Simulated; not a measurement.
# BeTe: the cost of one run

Method: DFT PBE+D3(BJ), scalar-relativistic, plane waves, PAW.

6 further runs of the same task are left out: 6 set aside as unsound or not needed.

## 1. The structure to begin with

It takes space group P3m1 (No. 156, trigonal). The conventional cell has a = 3.971 Å, b = 3.971 Å, c = 28.000 Å, α = 90.00°, β = 90.00°, γ = 120.00°. Around Be (site symmetry 3m) lie 3 Te at 2.34 Å. Te (site symmetry 3m) is surrounded by 3 Be at 2.34 Å.

As a file:

```
Be Te
1.0
     3.97111    0.00000    0.00000
    -1.98556    3.43908    0.00000
     0.00000    0.00000   28.00000
Be Te
1 1
Direct
  0.33333 0.66667 0.50836
  0.66667 0.33333 0.49164
```

## 7. Plan of the scan

Atoms count from 1 in the order of the input.

The upper layer of a bilayer is slid over the lower one; relaxed at each slide: nothing; the origin of the map has Be3 above Be1; the distance between the facing planes is held at 3.46 Å.

First coordinate, slide of the upper layer along the first cell vector, from Be3 above Be1: 9 values from 0.000 to 0.889, periodic. Second coordinate, slide of the upper layer along the second cell vector, from Be3 above Be1: 9 values from 0.000 to 0.889, periodic.

Nothing else is relaxed. Points are written as (first, second).

The two vectors of the plane (Å): (4.009, 0.000, 0.000); (-2.004, 3.472, 0.000).

(The set-up runs are not shown.)

## 8. The run at (2/9, 4/9) of the map's two axes

Contents of input.yaml:

```yaml
crystal:
  lattice:
    - [4.008671738, 0.0, 0.0]
    - [-2.004335869, 3.4716115605, 0.0]
    - [0.0, 0.0, 17.5010873353]
  atoms:
    - { symbol: Be, position: [0.3333333333, 0.6666666667, 0.2571579458] }
    - { symbol: Te, position: [0.6666666667, 0.3333333333, 0.257126881] }
    - { symbol: Be, position: [0.5555555556, 1.1111111111, 0.4548910124] }
    - { symbol: Te, position: [0.2222222222, 1.4444444444, 0.4548599476] }
basis:
  ecutwfc: 420
kpoints:
  mp_grid: { grid: [9, 9, 1] }
hamiltonian:
  xc: pbe
  dispersion: d3bj
scf:
  occupations: { method: gaussian, width: 0.05 }
output:
  forces: true
  eigenvalues: true
efield:
  axis: 3
  dipole_correction: true
  ramp_width: 0.04
```

On the command line:

```bash
> dft run input.yaml --threads 1 --pin off --max-ram 3072MiB --backend cpu --events-out ev --progress --plain --runs-dir out
```

What time and memory should one allow on 1 thread of AMD EPYC 7R43 (Zen 3), shared host?

About 18 s, with a peak of 0.48 GiB.
